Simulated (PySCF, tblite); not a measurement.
# C21H42Cl14Si14: electronic excitations, NMR shifts

Aim: compute the electronic excitations, NMR shifts of C21H42Cl14Si14.

Programs: tblite 0.8.0 and PySCF 2.14.0, with routines of our own; each step states its level. All values are computed. Atoms count from 0.

## (1) The starting structure

91 atoms, charge 0, multiplicity 1; geometry from: force field, distance geometry or constructed start.

## (2) Geometry optimisation with GFN2-xTB

Job settings and geometry (Å):

```
{"job": {"kind": "relax", "xc": "GFN2-xTB", "basis": "xTB"}, "charge": 0, "multiplicity": 1}
Si     0.005100    -0.000900    -4.752500
Si    -0.584700    -2.448000    -2.973600
Si    -2.929500    -0.879800    -1.582400
Si    -1.832600     1.734200    -2.972100
Si     0.706200     2.979600    -1.579200
Si     2.410400     0.722000    -2.968600
Si     2.227700    -2.100700    -1.586800
Si     2.230900    -2.100300     1.584300
Si    -0.579000    -2.453900     2.965300
Si    -2.937600    -0.878900     1.584500
Si     0.705000     2.979000     1.581700
Si     2.411000     0.719400     2.966400
Si    -0.003600    -0.000200     4.755900
Si    -1.829900     1.728100     2.963800
C     -1.133300     1.073800    -4.765000
H     -1.883800     0.554300    -5.348400
H     -0.659700     1.850000    -5.353500
C     -0.360100    -1.516100    -4.766600
H      0.462000    -1.903500    -5.352600
H     -1.266500    -1.493500    -5.352400
C      1.488300     0.450500    -4.763700
H      1.419000     1.356100    -5.354600
H      1.933400    -0.346100    -5.348100
C     -2.267100    -2.146200    -2.929800
H     -2.700500    -3.120100    -2.776800
H     -2.487200    -1.783200    -3.925600
C      1.060100    -2.927900    -2.929100
H      1.415300    -2.706300    -3.926900
H      1.010800    -4.002800    -2.779800
C     -3.066600     0.548900    -2.924400
H     -3.968700     1.128300    -2.778100
H     -3.054500     0.129800    -3.927500
C     -3.849700    -1.151000    -0.002200
H     -4.185500    -2.182800     0.003200
H     -4.696500    -0.474300    -0.003500
C     -0.723300     3.033800    -2.930200
H     -1.354900     3.901400    -2.780500
H     -0.302500     3.043600    -3.929700
C      2.009600     2.379400    -2.927400
H      2.957600     2.880500    -2.775200
H      1.637000     2.578300    -3.923300
C      0.933300     3.903000     0.004500
H      0.209500     4.718300    -0.002700
H      1.939100     4.305900    -0.000900
C      2.983300    -0.886400    -2.925500
H      4.053500    -0.775500    -2.780500
H      2.787300    -1.256500    -3.928400
C      2.921000    -2.754900     0.001900
H      3.984600    -2.535400    -0.000100
H      2.763100    -3.829600     0.001400
C      1.058300    -2.938600     2.930400
H      1.422200    -2.707100     3.926900
H      1.009600    -4.004700     2.776400
C      2.983400    -0.890800     2.924800
H      4.055900    -0.779000     2.778500
H      2.784100    -1.255100     3.928100
C     -2.256500    -2.148700     2.925500
H     -2.478700    -1.776100     3.926600
H     -2.701100    -3.124400     2.780400
C     -0.360200    -1.512500     4.764000
H      0.458400    -1.906400     5.355900
H     -1.265800    -1.496700     5.352500
C     -3.066100     0.548100     2.928600
H     -3.053100     0.130500     3.928700
H     -3.966800     1.129900     2.779100
C     -0.728900     3.032300     2.929700
H     -1.351900     3.903400     2.776500
H     -0.301100     3.037900     3.934100
C      2.004400     2.376900     2.923400
H      1.634200     2.575700     3.934100
H      2.961200     2.872100     2.781000
C      1.488500     0.441200     4.768100
H      1.421400     1.351300     5.359200
H      1.930000    -0.347900     5.356200
C     -1.126700     1.067200     4.761800
H     -0.653100     1.844500     5.354500
H     -1.884400     0.551100     5.355500
Cl     0.000800     0.003300    -6.875500
Cl    -0.900200    -3.795600    -4.593900
Cl    -4.749600    -1.424600    -2.559000
Cl    -2.836100     2.675700    -4.589300
Cl     1.139900     4.819500    -2.558200
Cl     3.736700     1.116600    -4.583900
Cl     3.599800    -3.402100    -2.562300
Cl     3.595100    -3.396200     2.561700
Cl    -0.903200    -3.787500     4.590700
Cl    -4.746400    -1.422300     2.561000
Cl     1.139300     4.823500     2.561000
Cl     3.734900     1.119800     4.590900
Cl     0.000600    -0.000500     6.878700
Cl    -2.832400     2.679500     4.592400
```

Started as:

```
$ OMP_NUM_THREADS=8 python large_run.py task.json out
```

This one command runs all jobs of the session in turn.

The log of the run:

```text
step      E/eV     max force
  0   -4149.88800   18.428
  1   -4165.30443    5.881
  2   -4173.56146    4.366
  3   -4183.63479    4.249
  4   -4191.76662    3.090
  5   -4196.63505    2.080
  6   -4198.27279    1.488
  7   -4199.21880    1.062
  8   -4200.48074    0.874
  9   -4201.21619    1.171
 10   -4201.70604    1.044
 11   -4202.20980    0.769
 12   -4202.63413    0.750
 13   -4202.92096    0.599
 14   -4203.12170    0.502
 15   -4203.27441    0.448
 16   -4203.41630    0.417
 17   -4203.57454    0.715
 18   -4203.80180    0.852
 19   -4204.02827    0.620
 20   -4204.17248    0.364
 21   -4204.24166    0.298
 22   -4204.31712    0.370
 23   -4204.39940    0.447
 24   -4204.48813    0.520
 25   -4204.59308    0.528
 26   -4204.71614    0.472
 27   -4204.86982    0.515
 28   -4205.05464    0.882
 29   -4205.27024    1.044
 30   -4205.47413    0.775
 31   -4205.69852    0.432
 32   -4205.86402    0.602
 33   -4206.07068    0.860
 34   -4206.30910    0.833
 35   -4206.52547    0.712
 36   -4206.11940    1.239
 37   -4206.68073    0.417
 38   -4206.71578    0.190
 39   -4206.74458    0.233
 40   -4206.81561    0.320
 41   -4206.87265    0.358
 42   -4206.97845    0.454
 43   -4207.07617    0.470
 44   -4207.16445    0.418
 45   -4207.22572    0.455
 46   -4207.29606    0.362
 47   -4207.35377    0.168
 48   -4207.40881    0.346
 49   -4207.47152    0.600
 50   -4207.62171    0.930
 51   -4207.85314    1.215
 52   -4208.01353    1.093
 53   -4208.18155    1.016
 54   -4208.48357    0.604
 55   -4208.70113    0.408
 56   -4209.03501    0.521
 57   -4209.19539    0.570
 58   -4209.54776    0.659
 59   -4209.72396    0.479
 60   -4209.85739    0.340
 61   -4209.89116    0.503
 62   -4209.99412    0.321
 63   -4210.04403    0.313
 64   -4210.09595    0.355
 65   -4210.15866    0.350
 66   -4210.24159    0.368
 67   -4210.32088    0.301
 68   -4210.36914    0.254
 69   -4210.39900    0.232
 70   -4210.42162    0.170
 71   -4210.44310    0.193
 72   -4210.46211    0.197
 73   -4210.48606    0.198
 74   -4210.50687    0.152
 75   -4210.51872    0.122
 76   -4210.52469    0.090
 77   -4210.52985    0.095
 78   -4210.53517    0.097
 79   -4210.53951    0.069
 80   -4210.54266    0.067
 81   -4210.54504    0.055
 82   -4210.54696    0.049
 83   -4210.54826    0.038
 84   -4210.54901    0.053
 85   -4210.54950    0.054
 86   -4210.54992    0.038
 87   -4210.55037    0.028
 88   -4210.55096    0.041
 89   -4210.55181    0.049
 90   -4210.55295    0.057
 91   -4210.55421    0.047
 92   -4210.55534    0.037
 93   -4210.55639    0.039
 94   -4210.55775    0.058
 95   -4210.55987    0.072
 96   -4210.56291    0.095
 97   -4210.56651    0.096
 98   -4210.56990    0.074
 99   -4210.57242    0.059
100   -4210.57392    0.049
101   -4210.57492    0.036
102   -4210.57566    0.034
103   -4210.57647    0.044
104   -4210.57746    0.042
105   -4210.57900    0.051
106   -4210.57999    0.057
107   -4210.58147    0.053
108   -4210.58286    0.048
109   -4210.58448    0.051
110   -4210.58614    0.059
111   -4210.58800    0.066
112   -4210.59025    0.071
113   -4210.59323    0.087
114   -4210.59741    0.122
115   -4210.60261    0.159
116   -4210.60920    0.165
117   -4210.61761    0.124
118   -4210.63202    0.155
119   -4210.63984    0.166
120   -4210.66300    0.227
121   -4210.69035    0.385
122   -4210.73940    0.451
123   -4210.83576    0.589
124   -4210.91199    0.571
125   -4210.99141    1.002
126   -4210.83977    2.091
127   -4211.10207    0.774
128   -4211.13374    0.555
129   -4211.20169    0.571
130   -4211.28770    0.856
131   -4211.34770    0.405
132   -4211.40129    0.608
133   -4211.46884    0.404
134   -4211.51693    0.410
135   -4211.61408    0.422
136   -4211.68173    0.624
137   -4211.77281    0.433
138   -4211.83766    0.396
139   -4211.91542    0.323
140   -4211.96121    0.343
141   -4212.01156    0.358
142   -4212.04486    0.334
143   -4212.08185    0.288
144   -4212.12041    0.349
145   -4212.16399    0.269
146   -4212.19883    0.325
147   -4212.22715    0.245
148   -4212.24941    0.383
149   -4212.27665    0.327
150   -4212.31323    0.303
151   -4212.34436    0.275
152   -4212.37838    0.266
153   -4212.41779    0.359
154   -4212.45538    0.384
155   -4212.50180    0.386
156   -4212.54393    0.300
157   -4212.60381    0.295
158   -4212.63325    0.292
159   -4212.68494    0.287
160   -4212.71753    0.287
161   -4212.75162    0.303
162   -4212.78118    0.298
163   -4212.81921    0.366
164   -4212.87149    0.335
165   -4212.91526    0.310
166   -4212.95616    0.216
167   -4212.98840    0.242
168   -4213.01638    0.257
169   -4213.03987    0.248
170   -4213.06263    0.227
171   -4213.08489    0.189
172   -4213.11008    0.198
173   -4213.13182    0.212
174   -4213.15499    0.218
175   -4213.17417    0.166
176   -4213.18923    0.188
177   -4213.20260    0.205
178   -4213.21721    0.177
179   -4213.23241    0.172
180   -4213.24675    0.140
181   -4213.25861    0.144
182   -4213.26902    0.150
183   -4213.27832    0.150
184   -4213.28740    0.137
185   -4213.29557    0.122
186   -4213.30332    0.134
187   -4213.31031    0.132
188   -4213.31678    0.098
189   -4213.32302    0.110
190   -4213.32953    0.115
191   -4213.33618    0.133
192   -4213.34263    0.125
193   -4213.34877    0.135
194   -4213.35526    0.122
195   -4213.36193    0.118
196   -4213.36812    0.123
197   -4213.37353    0.096
198   -4213.37859    0.106
199   -4213.38387    0.104
200   -4213.38965    0.136
201   -4213.39595    0.155
202   -4213.40247    0.135
203   -4213.40938    0.159
204   -4213.41611    0.138
205   -4213.42185    0.111
206   -4213.42627    0.084
207   -4213.43029    0.094
208   -4213.43458    0.134
209   -4213.43930    0.125
210   -4213.44394    0.094
211   -4213.44884    0.090
212   -4213.45433    0.115
213   -4213.46099    0.126
214   -4213.46756    0.117
215   -4213.47445    0.129
216   -4213.48178    0.144
217   -4213.49171    0.172
218   -4213.50276    0.305
219   -4213.51857    0.206
220   -4213.53574    0.241
221   -4213.55739    0.252
222   -4213.57463    0.238
223   -4213.60104    0.370
224   -4213.60576    0.578
225   -4213.64064    0.335
226   -4213.66110    0.249
227   -4213.69405    0.266
228   -4213.72410    0.235
229   -4213.75393    0.263
230   -4213.77641    0.526
231   -4213.80189    0.193
232   -4213.82852    0.223
233   -4213.85184    0.186
234   -4213.86509    0.223
235   -4213.88047    0.142
236   -4213.89354    0.140
237   -4213.90266    0.130
238   -4213.91347    0.148
239   -4213.92460    0.184
240   -4213.93453    0.158
241   -4213.94394    0.175
242   -4213.95300    0.155
243   -4213.96204    0.120
244   -4213.96947    0.122
245   -4213.97608    0.131
246   -4213.98318    0.148
247   -4213.99166    0.151
248   -4214.00055    0.133
249   -4214.00866    0.111
250   -4214.01573    0.115
251   -4214.02278    0.115
252   -4214.02973    0.125
253   -4214.03628    0.128
254   -4214.04176    0.091
255   -4214.04674    0.081
256   -4214.05139    0.089
257   -4214.05589    0.080
258   -4214.05998    0.080
259   -4214.06380    0.076
260   -4214.06726    0.071
261   -4214.07018    0.068
262   -4214.07261    0.063
263   -4214.07487    0.065
264   -4214.07707    0.067
265   -4214.07914    0.058
266   -4214.08102    0.059
267   -4214.08270    0.058
268   -4214.08415    0.045
269   -4214.08536    0.042
270   -4214.08635    0.041
271   -4214.08731    0.038
272   -4214.08837    0.049
273   -4214.08950    0.049
274   -4214.09063    0.042
275   -4214.09169    0.037
276   -4214.09267    0.036
277   -4214.09363    0.041
278   -4214.09456    0.044
279   -4214.09550    0.045
280   -4214.09645    0.038
281   -4214.09741    0.042
282   -4214.09831    0.037
283   -4214.09913    0.037
284   -4214.09988    0.034
285   -4214.10059    0.031
286   -4214.10130    0.033
287   -4214.10204    0.035
288   -4214.10286    0.039
289   -4214.10371    0.036
290   -4214.10451    0.045
291   -4214.10518    0.038
292   -4214.10579    0.034
293   -4214.10639    0.038
294   -4214.10702    0.035
295   -4214.10762    0.034
296   -4214.10812    0.027
297   -4214.10851    0.026
298   -4214.10882    0.027
299   -4214.10909    0.023
300   -4214.10933    0.021
301   -4214.10954    0.020
302   -4214.10977    0.023
303   -4214.11004    0.023
304   -4214.11033    0.025
305   -4214.11062    0.018
```

Wall time 3.9 min (8 threads of AMD EPYC 9R45, shared host); peak memory 0.19 GiB.

Along the way:

| step | energy from step 0 (eV) | largest force (eV/Å) |
| --- | --- | --- |
| 0 | 0.0000 | 18.4286 |
| 1 | -15.4164 | 5.8805 |
| 2 | -23.6735 | 4.3663 |
| 3 | -33.7468 | 4.2491 |
| 4 | -41.8786 | 3.0905 |
| 5 | -46.7470 | 2.0794 |
| 6 | -48.3848 | 1.4888 |
| 7 | -49.3308 | 1.0623 |
| 8 | -50.5927 | 0.8740 |
| 34 | -56.4211 | 0.8330 |
| 61 | -60.0032 | 0.5038 |
| 87 | -60.6624 | 0.0282 |
| 114 | -60.7094 | 0.1220 |
| 141 | -62.1236 | 0.3584 |
| 167 | -63.1004 | 0.2420 |
| 194 | -63.4673 | 0.1222 |
| 221 | -63.6694 | 0.2516 |
| 247 | -64.1037 | 0.1515 |
| 274 | -64.2026 | 0.0416 |
| 301 | -64.2215 | 0.0200 |
| 302 | -64.2218 | 0.0238 |
| 303 | -64.2220 | 0.0234 |
| 304 | -64.2223 | 0.0247 |
| 305 | -64.2226 | 0.0181 |

Distances of close pairs at the start and the end, largest changes first:

| bond | before (Å) | after (Å) | change (Å) |
| --- | --- | --- | --- |
| Si12–C74 | 1.549 | 1.914 | +0.365 |
| Si0–C20 | 1.550 | 1.915 | +0.365 |
| Si12–C59 | 1.554 | 1.917 | +0.363 |
| Si12–C71 | 1.556 | 1.917 | +0.361 |
| Si0–C17 | 1.559 | 1.912 | +0.354 |
| Si0–C14 | 1.566 | 1.917 | +0.351 |
| Si8–C50 | 1.708 | 1.915 | +0.208 |
| Si13–C62 | 1.709 | 1.914 | +0.205 |

The next job starts from the end point, and lists it.

(Part 1 of 3 ends here.)
